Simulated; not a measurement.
# Au: the cost of one run

Method: DFT PBEsol, scalar-relativistic, plane waves, PAW.

## Step 1: The system as given

Symmetry: I4_1/amd, No. 141, tetragonal system. The conventional cell has a = 5.738 Å, b = 5.738 Å, c = 3.025 Å, α = 90.00°, β = 90.00°, γ = 90.00°. Around Hg (site symmetry -4m2) lie 6 Hg at 2.97 to 3.02 Å.

Coordinates:

```
Hg
1.0
    -2.86877    2.86877    1.51236
     2.86877   -2.86877    1.51236
     2.86877    2.86877   -1.51236
Hg
2
Direct
  0.75000 0.25000 0.50000
  0.00000 0.00000 0.00000
```

It goes back to an entry of the Materials Project, which need not be the stable form.

This cell was relaxed beforehand with the same method: volume 24.89 Å³/atom, gap on the mesh none (metal).

## Step 2: The substitution Hg → Au

Au starts from the relaxed positions of Hg, with all lengths scaled by 1.020, a guess from tabulated radii.

## Step 3: Quick check of gap, pressure and forces (Au)

Input file input.yaml:

```yaml
crystal:
  lattice:
    - [-2.9270896287, 2.9270896287, 1.543105598]
    - [2.9270896287, -2.9270896287, 1.543105598]
    - [2.9270896287, 2.9270896287, -1.543105598]
  atoms:
    - { symbol: Au, position: [0.75, 0.25, 0.5] }
    - { symbol: Au, position: [0.0, 0.0, 0.0] }
basis:
  ecutwfc: 420
kpoints:
  mp_grid: { grid: [6, 6, 6] }
hamiltonian:
  xc: pbesol
scf:
  occupations: { method: gaussian, width: 0.1 }
output:
  forces: true
  stress: true
  eigenvalues: true
```

Launch:

```bash
dft run input.yaml --threads 1 --pin off --max-ram 1331MiB --backend cpu --events-out ev --progress --plain --runs-dir out
```

**Question.** How long does this run take on 1 thread of an Arm CPU, shared host, and how much memory does it need?

About 3.4 s, with a peak of 0.36 GiB.
